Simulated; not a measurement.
# Ta2Co3Ge: from a guess to a relaxed structure, part 4 of 4

The task: take a trial cell of Ta2Co3Ge to zero force and stress.

DFT PBE, scalar-relativistic, plane waves, PAW.

**5. Changed: mp_grid.grid [15, 15, 12], chi_scale 0.1, accuracy medium**

input.yaml reads:

```yaml
crystal:
  lattice:
    - [5.0019614265, 0.0, 0.0]
    - [-2.5009807132, 4.3318256641, 0.0]
    - [0.0, 0.0, 4.2449207167]
  atoms:
    - { symbol: Ta, position: [0.6666666667, 0.3333333333, 0.5] }
    - { symbol: Ta, position: [0.3333333333, 0.6666666667, 0.5] }
    - { symbol: Co, position: [0.5, 0.5, 0.0] }
    - { symbol: Co, position: [0.5, 0.0, 0.0] }
    - { symbol: Co, position: [0.0, 0.5, 0.0] }
    - { symbol: Ge, position: [0.0, 0.0, 0.0] }
basis:
  ecutwfc: 420
kpoints:
  mp_grid: { grid: [15, 15, 12] }
hamiltonian:
  xc: pbe
scf:
  occupations: { method: gaussian, width: 0.1 }
  initial_density: { chi_scale: 0.1 }
output:
  forces: true
  eigenvalues: true
  stress: true
relax:
  adjacent_minimum: "off"
  f_tol: 0.01
  max_steps: 80
  cell: { stress_tol: 0.05 }
accuracy: medium
```

On the command line:

```console
$ dft run input.yaml --threads 4 --pin off --max-ram 8192MiB --backend cpu --events-out ev --progress --plain --runs-dir out
```

What it wrote (excerpt; [...] marks lines left out):

```text
Warning: RAYON_NUM_THREADS=4 ignored (pool sized by the plan → 4); use --threads N
[...]
Pseudopotentials: kind: paw
Pseudopotential: Ta, paw, valence charge 13, recommended cutoff 420 eV (normal), Ta.paw
Pseudopotential: Co, paw, valence charge 17, recommended cutoff 420 eV (normal), Co.paw
Pseudopotential: Ge, paw, valence charge 14, recommended cutoff 420 eV (normal), Ge.paw
Functional definition: PBE
[...]
Crystal: 6 atoms, lattice volume = 91.977 Å³
[...]
    - [-2.495586670338231, 4.322482907775069, 0.0]
    - [0.0, 0.0, 4.259861752395269]
  atoms:
    - { symbol: Ta, position: [0.6666666666666665, 0.33333333333333326, 0.5000000000000001] }
    - { symbol: Ta, position: [0.33333333333333326, 0.6666666666666666, 0.5000000000000001] }
    - { symbol: Co, position: [0.49999999999999994, 0.49999999999999994, 0.0] }
    - { symbol: Co, position: [0.5, 0.0, 0.0] }
    - { symbol: Co, position: [0.0, 0.5, 0.0] }
    - { symbol: Ge, position: [-4.0595326508621084e-35, -1.1269376487239936e-35, 0.0] }
```

Wall time 83 s (4 threads of Arm Neoverse V2, shared host); peak memory 0.95 GiB.

| run | ending | energy change | pressure (GPa) | gap (eV) | force (eV/Å) | cycles | time |
| --- | --- | --- | --- | --- | --- | --- | --- |
| step 4 | converged | 0 | 0.0 | 0.00 | 0.00 | - | 58 s |
| variant | converged | -0.5 meV/atom | 0.0 | 0.00 | 0.00 | - | 83 s |

Changing the k-point mesh, start and accuracy level hardly moves the energy: -0.5 meV/atom. Cost: 83 s against 58 s.

**6. What came out**

This closing draws on all 4 parts. Changes of volume or cell count from the first structure of part 1.

```
                              quantity                                                                       value
symmetry at the end (tolerance 0.05 Å)                                                space group P6/mmm (No. 191)
                     conventional cell  a = 4.990 Å, b = 4.990 Å, c = 4.261 Å, α = 90.00°, β = 90.00°, γ = 120.00°
                                volume                                                               15.32 Å³/atom
              energy over the elements                                                               +0.11 eV/atom
                       gap on the mesh                                                                none (metal)
```

In words: The symmetry goes from space group P-6m2 (No. 187) to space group P6/mmm (No. 191), and the volume per atom grows by 1.0 % from the first guess. The formation energy is positive, so the separate elements lie lower. No finished test with a distortion of lower symmetry is shown, so the end may be a saddle point. Spin-orbit coupling is left out for Ta. A spin-polarised run here lost its starting moments, which speaks against magnetism, though one start doesn't rule it out. Other magnetic orders were not searched.
